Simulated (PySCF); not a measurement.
# [Lu(Cp)2]+: forces at shaken geometries

Aim: move all atoms of relaxed [Lu(Cp)2]+ at random and read energies and forces. The species was built from a template and needn't be a known compound.

Program: PySCF 2.14.0. Level of theory: r2SCAN, Lu lcecp-1-SVP with ECP60, C def2-SVP, H def2-SVP; scalar-relativistic core potentials, no spin–orbit coupling. These are calculated values, not measurements.

2 further runs of the same task are left out: 2 for a known fault of the program.

## Step 1: The system as given

21 atoms, charge 1, spin multiplicity 1.

Bond lengths: Lu1–C2 2.545 Å, Lu1–C3 2.549 Å, Lu1–C4 2.541 Å, Lu1–C5 2.529 Å, Lu1–C6 2.529 Å, Lu1–C12 2.531 Å, Lu1–C13 2.546 Å, Lu1–C14 2.548 Å, Lu1–C15 2.537 Å, Lu1–C16 2.531 Å, C2–C3 1.425 Å, C2–C6 1.424 Å, C2–H7 1.093 Å, C3–C4 1.426 Å, C3–H8 1.093 Å, C4–C5 1.422 Å, C4–H9 1.093 Å, C5–C6 1.425 Å and more. Angles: C2–Lu1–C3 32.5°, C2–Lu1–C4 53.9°, C2–Lu1–C5 54.0°, C2–Lu1–C6 32.6°, C2–Lu1–C12 143.8°, C2–Lu1–C13 173.2°, C2–Lu1–C14 143.1°, C2–Lu1–C15 119.5°, C2–Lu1–C16 119.8°, C3–Lu1–C4 32.5°, C3–Lu1–C5 54.0°, C3–Lu1–C6 54.0°, C3–Lu1–C12 141.2°, C3–Lu1–C13 153.9°, C3–Lu1–C14 163.9°, C3–Lu1–C15 151.9°, C3–Lu1–C16 140.3°, C4–Lu1–C5 32.6° and more.

Geometry (Å):

```tsv
atom	x (Å)	y (Å)	z (Å)
Lu1	-0.5430	0.2862	0.0001
C2	0.1641	1.1260	2.2957
C3	-0.9597	0.2783	2.5143
C4	-0.5811	-1.0498	2.1610
C5	0.7711	-1.0210	1.7204
C6	1.2319	0.3253	1.8005
H7	0.2134	2.1961	2.5151
H8	-1.9189	0.5807	2.9422
H9	-1.2041	-1.9430	2.2574
H10	1.3656	-1.8847	1.4159
H11	2.2426	0.6713	1.5728
C12	0.1019	-1.2606	-1.8969
C13	-0.9761	-0.4713	-2.3921
C14	-0.5309	0.8784	-2.4777
C15	0.8251	0.9220	-2.0394
C16	1.2163	-0.3993	-1.6854
H17	0.0951	-2.3444	-1.7578
H18	-1.9559	-0.8450	-2.7018
H19	-1.1068	1.7208	-2.8698
H20	1.4690	1.8050	-2.0276
H21	2.2081	-0.7054	-1.3469
```

Formal oxidation states: Lu +3. Ligands: Cp is cyclopentadienyl. Each metal's 14 4f electrons lie in its core potential, so multiplicities, spins and levels count the valence alone. An earlier session relaxed this geometry at r2SCAN, Lu lcecp-1-SVP with ECP60, C def2-SVP, H def2-SVP (singlet, point group C1).

Its energy there is -426.430126 Eh.

## Step 2: Atoms moved at random, σ = 0.15 Å

run.py (the lines that set the calculation) reads:

```python
mol = gto.M(atom='''
Lu    -0.53019     0.34840     0.01060
C      0.20771     1.18513     2.26060
C     -0.95808     0.39224     2.50033
C     -0.71034    -1.07737     2.05853
C      0.91241    -1.19904     1.58749
C      1.28631     0.32320     1.88193
H      0.22214     2.16177     2.45741
H     -2.06957     0.79391     3.13272
H     -1.07372    -1.82969     2.29340
H      1.34471    -1.93303     1.25114
H      2.42838     0.48049     1.68171
C      0.10719    -1.10289    -1.89306
C     -1.02723    -0.27495    -2.45144
C     -0.69455     0.64783    -2.52570
C      0.82494     1.10259    -2.10994
C      1.42266    -0.48819    -1.47632
H     -0.10945    -2.49395    -1.92581
H     -1.89282    -0.98107    -2.63856
H     -1.22413     1.91090    -2.73757
H      1.35957     1.60822    -2.09843
H      2.30156    -0.70893    -1.25901''',
    basis={'Lu': 'lcecp-1-SVP', 'C': 'def2-SVP', 'H': 'def2-SVP'},
    ecp={'Lu': 'lcecp-1-SVP'},
    charge=1, spin=0)
mf = dft.RKS(mol, xc='R2SCAN')
mf.grids.atom_grid = (50, 194)  # f atoms: unpruned, at least (60, 302)
mf = mf.density_fit()  # fitting sets: Lu AutoAux, C def2-universal-JKFIT, H def2-universal-JKFIT
mf.conv_tol = 1e-08; mf.max_cycle = 55
mf.kernel(dm0)  # dm0: the density of the relaxed state
```

The run is started by

```console
OMP_NUM_THREADS=4 python run.py
```

Standard output:

```text
init E= -425.438312375102
  HOMO = -0.486549165803702  LUMO = -0.40846537739913  gap/eV = 2.12477
cycle= 1 E= -425.269294293364  delta_E= 0.169  |g|= 0.849  |ddm|= 4.14
  HOMO = -0.246213387747673  LUMO = -0.220478335401048  gap/eV = 0.70029
cycle= 2 E= -423.981534329118  delta_E= 1.29  |g|=  2.1  |ddm|= 4.13
  HOMO = -0.336850631108325  LUMO = -0.249693811664592  gap/eV = 2.37166
cycle= 3 E= -425.422282652548  delta_E= -1.44  |g|= 0.448  |ddm|=  3.3
  HOMO = -0.338987041882836  LUMO = -0.267048582648151  gap/eV = 1.95755
cycle= 4 E= -425.460043277055  delta_E= -0.0378  |g|= 0.28  |ddm|= 0.981
  HOMO = -0.348563759973532  LUMO = -0.268653754884776  gap/eV = 2.17446
cycle= 5 E= -425.474528661416  delta_E= -0.0145  |g|= 0.182  |ddm|= 0.675
  HOMO = -0.344446317788446  LUMO = -0.266944728495547  gap/eV = 2.10893
cycle= 6 E= -425.484465048382  delta_E= -0.00994  |g|= 0.0299  |ddm|= 0.293
  HOMO = -0.344483693120335  LUMO = -0.265932284435783  gap/eV = 2.13749
cycle= 7 E= -425.484656476507  delta_E= -0.000191  |g|= 0.0141  |ddm|= 0.0499
  HOMO = -0.344833132841934  LUMO = -0.266432092819757  gap/eV = 2.13340
cycle= 8 E= -425.484708242535  delta_E= -5.18e-05  |g|= 0.00543  |ddm|= 0.0245
  HOMO = -0.344944772094889  LUMO = -0.266534422602046  gap/eV = 2.13365
cycle= 9 E= -425.484716519341  delta_E= -8.28e-06  |g|= 0.00176  |ddm|= 0.00936
  HOMO = -0.344958068130072  LUMO = -0.266451100183387  gap/eV = 2.13628
cycle= 10 E= -425.484717310249  delta_E= -7.91e-07  |g|= 0.000647  |ddm|= 0.00296
  HOMO = -0.344923020373171  LUMO = -0.266458670402336  gap/eV = 2.13512
cycle= 11 E= -425.484717424688  delta_E= -1.14e-07  |g|= 0.00021  |ddm|= 0.00125
  HOMO = -0.34493512289829  LUMO = -0.26646511551408  gap/eV = 2.13528
cycle= 12 E= -425.484717436451  delta_E= -1.18e-08  |g|= 9.55e-05  |ddm|= 0.000437
  HOMO = -0.344935451222671  LUMO = -0.266465770131546  gap/eV = 2.13527
cycle= 13 E= -425.484717438986  delta_E= -2.53e-09  |g|= 2.44e-05  |ddm|= 0.000127
  HOMO = -0.34493196090876  LUMO = -0.266463508603989  gap/eV = 2.13524
Extra cycle  E= -425.484717438392  delta_E= 5.94e-10  |g|= 5.09e-05  |ddm|= 0.000108
converged SCF energy = -425.484717438392
```

Wall time 44 s (4 threads of Arm Neoverse V1, shared host).

Read off: E = -425.484717 Eh (+25.726 eV from the relaxed state), HOMO -9.39 eV, LUMO -7.25 eV, Mulliken charge on Lu1 +1.00 e, largest force component 65.732 eV/Å. 

```tsv
atom	Fx	Fy	Fz (eV/Å)
Lu1	0.524	-0.038	-0.626
C2	-0.056	-5.970	-0.375
C3	-2.455	-2.844	0.876
C4	11.111	16.022	-4.048
C5	-10.755	15.212	6.956
C6	2.322	-4.138	-2.230
H7	0.518	4.431	0.913
H8	3.656	-1.309	-2.323
H9	-7.645	-13.414	4.034
H10	5.336	-8.472	-3.747
H11	-2.201	0.747	0.393
C12	2.888	-6.634	1.752
C13	-18.715	-59.758	5.470
C14	22.732	65.732	-4.964
C15	-29.250	-33.362	2.360
C16	-16.122	6.008	-7.156
H17	0.778	4.417	0.413
H18	0.463	1.429	-0.016
H19	0.778	-3.801	0.115
H20	27.614	28.356	-0.130
H21	8.478	-2.614	2.334
```

## Step 3: Atoms moved at random, σ = 0.06 Å

run.py (the lines that set the calculation) reads:

```python
mol = gto.M(atom='''
Lu    -0.62829     0.28531     0.00011
C      0.24702     0.96775     2.32917
C     -0.94666     0.37255     2.54480
C     -0.49888    -0.95766     2.09119
C      0.77243    -1.06583     1.76530
C      1.24689     0.31017     1.71841
H      0.19143     2.10584     2.47728
H     -1.96327     0.67378     2.92852
H     -1.15908    -1.86430     2.33629
H      1.33129    -1.86212     1.44425
H      2.26231     0.58725     1.51830
C      0.13808    -1.34810    -1.84725
C     -1.02698    -0.41858    -2.36975
C     -0.48135     0.95547    -2.43896
C      0.83464     1.05747    -2.03288
C      1.32315    -0.42898    -1.64734
H      0.08586    -2.34498    -1.78797
H     -1.95890    -0.89042    -2.74465
H     -1.16492     1.69903    -2.82951
H      1.35923     1.79388    -2.22857
H      2.16350    -0.76195    -1.22673''',
    basis={'Lu': 'lcecp-1-SVP', 'C': 'def2-SVP', 'H': 'def2-SVP'},
    ecp={'Lu': 'lcecp-1-SVP'},
    charge=1, spin=0)
mf = dft.RKS(mol, xc='R2SCAN')
mf.grids.atom_grid = (50, 194)  # f atoms: unpruned, at least (60, 302)
mf = mf.density_fit()  # fitting sets: Lu AutoAux, C def2-universal-JKFIT, H def2-universal-JKFIT
mf.conv_tol = 1e-08; mf.max_cycle = 55
mf.kernel(dm0)  # dm0: the density of the relaxed state
```

The run is started by

```console
OMP_NUM_THREADS=4 python run.py
```

Standard output:

```text
init E= -426.274153470978
  HOMO = -0.387169627663733  LUMO = -0.263634508051544  gap/eV = 3.36156
cycle= 1 E= -426.250061078189  delta_E= 0.0241  |g|= 0.302  |ddm|= 1.42
  HOMO = -0.349172962395478  LUMO = -0.236543798457973  gap/eV = 3.06480
cycle= 2 E= -426.183073130493  delta_E= 0.067  |g|= 0.57  |ddm|= 1.38
  HOMO = -0.371802935116963  LUMO = -0.243506428258334  gap/eV = 3.49113
cycle= 3 E= -426.274159222426  delta_E= -0.0911  |g|= 0.108  |ddm|= 0.949
  HOMO = -0.374234271786613  LUMO = -0.2462209405353  gap/eV = 3.48342
cycle= 4 E= -426.276982283394  delta_E= -0.00282  |g|= 0.0418  |ddm|= 0.214
  HOMO = -0.373714072350847  LUMO = -0.245903934424011  gap/eV = 3.47789
cycle= 5 E= -426.277460975431  delta_E= -0.000479  |g|= 0.00846  |ddm|= 0.064
  HOMO = -0.373125926503906  LUMO = -0.245381677289861  gap/eV = 3.47610
cycle= 6 E= -426.277477928802  delta_E= -1.7e-05  |g|= 0.00361  |ddm|= 0.0155
  HOMO = -0.373225097077068  LUMO = -0.245495914591672  gap/eV = 3.47569
cycle= 7 E= -426.277481233646  delta_E= -3.3e-06  |g|= 0.00114  |ddm|= 0.00653
  HOMO = -0.373300395906611  LUMO = -0.245545814951539  gap/eV = 3.47638
cycle= 8 E= -426.277481591446  delta_E= -3.58e-07  |g|= 0.000244  |ddm|= 0.00177
  HOMO = -0.373300589474636  LUMO = -0.245540639855086  gap/eV = 3.47653
cycle= 9 E= -426.277481604578  delta_E= -1.31e-08  |g|= 0.000119  |ddm|= 0.000518
  HOMO = -0.373294771991624  LUMO = -0.245540716252136  gap/eV = 3.47636
cycle= 10 E= -426.277481608264  delta_E= -3.69e-09  |g|= 2.6e-05  |ddm|= 0.000179
  HOMO = -0.373298657076436  LUMO = -0.245540310424054  gap/eV = 3.47648
Extra cycle  E= -426.27748160764  delta_E= 6.24e-10  |g|= 5.29e-05  |ddm|= 0.000105
converged SCF energy = -426.27748160764
```

It took 38 s on 4 threads of Arm Neoverse V1, shared host.

Result: E = -426.277482 Eh (+4.154 eV from the relaxed state), HOMO -10.16 eV, LUMO -6.68 eV, Mulliken charge on Lu1 +0.96 e, largest force component 11.748 eV/Å. 

```tsv
atom	Fx	Fy	Fz (eV/Å)
Lu1	0.973	-0.086	0.277
C2	-1.027	9.514	1.174
C3	-0.847	-3.657	-1.033
C4	-7.662	-3.752	3.323
C5	2.553	3.291	-1.601
C6	1.570	-3.076	-0.352
H7	0.959	-1.102	-0.074
H8	1.352	-0.194	-0.204
H9	0.793	0.927	-0.687
H10	1.277	-2.514	-0.719
H11	0.560	0.548	-0.084
C12	0.007	9.634	-1.428
C13	3.510	-1.475	1.318
C14	-2.419	-2.854	-0.664
C15	-3.866	-11.748	2.784
C16	-8.156	2.511	-2.788
H17	-0.069	-4.299	0.493
H18	0.261	0.774	0.135
H19	0.200	0.774	-0.203
H20	5.891	7.800	-1.284
H21	4.142	-1.016	1.619
```

## Step 4: Atoms moved at random, σ = 0.1 Å

run.py (the lines that set the calculation) reads:

```python
mol = gto.M(atom='''
Lu    -0.73865     0.20832    -0.17469
C      0.23547     1.02460     2.27616
C     -0.98748     0.29794     2.36174
C     -0.66822    -0.99106     2.11746
C      0.74370    -1.07164     1.82652
C      1.23941     0.35584     1.63463
H      0.33218     2.23654     2.52289
H     -1.83707     0.66809     2.97609
H     -1.23910    -1.97095     2.38894
H      1.28372    -1.98114     1.38083
H      2.20424     0.65148     1.67271
C      0.14240    -1.48755    -1.86167
C     -0.97678    -0.37072    -2.26818
C     -0.37356     0.92170    -2.37014
C      0.92138     0.97310    -2.13101
C      1.23555    -0.34633    -1.70517
H      0.01611    -2.44153    -1.80449
H     -1.92373    -0.83422    -2.65013
H     -1.02423     1.85595    -2.84601
H      1.32229     1.88509    -1.98067
H      2.21986    -0.71793    -1.36580''',
    basis={'Lu': 'lcecp-1-SVP', 'C': 'def2-SVP', 'H': 'def2-SVP'},
    ecp={'Lu': 'lcecp-1-SVP'},
    charge=1, spin=0)
mf = dft.RKS(mol, xc='R2SCAN')
mf.grids.atom_grid = (50, 194)  # f atoms: unpruned, at least (60, 302)
mf = mf.density_fit()  # fitting sets: Lu AutoAux, C def2-universal-JKFIT, H def2-universal-JKFIT
mf.conv_tol = 1e-08; mf.max_cycle = 55
mf.kernel(dm0)  # dm0: the density of the relaxed state
```

The run is started by

```console
OMP_NUM_THREADS=4 python run.py
```

Standard output:

```text
init E= -425.943483247226
  HOMO = -0.485028266363543  LUMO = -0.372208097137916  gap/eV = 3.06999
cycle= 1 E= -426.163664359268  delta_E= -0.22  |g|= 0.474  |ddm|= 1.86
  HOMO = -0.306845686407261  LUMO = -0.213249519303677  gap/eV = 2.54688
cycle= 2 E= -426.016804798281  delta_E= 0.147  |g|= 0.869  |ddm|= 1.86
  HOMO = -0.349781162977132  LUMO = -0.254895719249566  gap/eV = 2.58196
cycle= 3 E= -426.221187328912  delta_E= -0.204  |g|= 0.155  |ddm|= 1.16
  HOMO = -0.358836409120217  LUMO = -0.259676631652786  gap/eV = 2.69827
cycle= 4 E= -426.22702530252  delta_E= -0.00584  |g|= 0.0558  |ddm|= 0.266
  HOMO = -0.358160089734911  LUMO = -0.259634021039817  gap/eV = 2.68103
cycle= 5 E= -426.227817817734  delta_E= -0.000793  |g|= 0.0241  |ddm|= 0.11
  HOMO = -0.358171992520269  LUMO = -0.25928786951987  gap/eV = 2.69077
cycle= 6 E= -426.227977033517  delta_E= -0.000159  |g|= 0.00705  |ddm|= 0.0433
  HOMO = -0.358382323774807  LUMO = -0.259371948929122  gap/eV = 2.69421
cycle= 7 E= -426.227987623725  delta_E= -1.06e-05  |g|= 0.00315  |ddm|= 0.0112
  HOMO = -0.358410901072984  LUMO = -0.259530523772408  gap/eV = 2.69067
cycle= 8 E= -426.227990431469  delta_E= -2.81e-06  |g|= 0.000815  |ddm|= 0.00476
  HOMO = -0.358420358390305  LUMO = -0.259515382295428  gap/eV = 2.69134
cycle= 9 E= -426.227990579705  delta_E= -1.48e-07  |g|= 0.000406  |ddm|= 0.00166
  HOMO = -0.35841606489819  LUMO = -0.259518520459848  gap/eV = 2.69114
cycle= 10 E= -426.227990624836  delta_E= -4.51e-08  |g|= 0.000112  |ddm|= 0.000769
  HOMO = -0.358417999139737  LUMO = -0.25951679185213  gap/eV = 2.69124
cycle= 11 E= -426.227990628049  delta_E= -3.21e-09  |g|= 3.5e-05  |ddm|= 0.000209
  HOMO = -0.358420054397257  LUMO = -0.259521392168972  gap/eV = 2.69117
Extra cycle  E= -426.227990627431  delta_E= 6.18e-10  |g|= 5.85e-05  |ddm|= 0.000121
converged SCF energy = -426.227990627431
```

It took 30 s on 4 threads of Arm Neoverse V1, shared host.

It gives: E = -426.227991 Eh (+5.500 eV from the relaxed state), HOMO -9.75 eV, LUMO -7.06 eV, Mulliken charge on Lu1 +0.93 e, largest force component 16.197 eV/Å. 

```tsv
atom	Fx	Fy	Fz (eV/Å)
Lu1	1.758	0.296	4.689
C2	-1.754	6.533	-0.144
C3	-1.188	3.641	2.224
C4	1.466	-5.886	0.056
C5	0.463	0.291	-3.372
C6	-3.353	-4.959	1.536
H7	-0.442	-3.164	-0.542
H8	0.253	-0.236	-0.593
H9	0.598	1.870	-0.694
H10	-0.729	1.066	0.956
H11	3.606	1.009	-0.529
C12	0.398	16.197	-1.603
C13	0.790	-4.969	-2.169
C14	-7.942	2.057	-4.604
C15	0.720	-4.463	1.910
C16	1.205	-5.172	0.425
H17	-0.357	-6.602	0.668
H18	0.336	1.168	0.045
H19	1.529	-2.312	1.421
H20	2.746	3.023	0.358
H21	-0.105	0.612	-0.039
```

## Step 5: Results

| σ (Å) | energy rise (eV) | harmonic estimate −½ F·u (eV) | largest force component (eV/Å) |
| --- | --- | --- | --- |
| 0.15 | 25.726 | 31.267 | 65.73 |
| 0.06 | 4.154 | 4.052 | 11.75 |
| 0.1 | 5.500 | 5.265 | 16.20 |

Every displacement raises the energy. For a harmonic well the rise equals −½ F·u; the two differ by at most 22 % here (a move with σ = 0.15 Å), from anharmonicity, the grid and the small forces left at the relaxed point. These are double-zeta-type bases without diffuse functions. Spin–orbit coupling is left out.
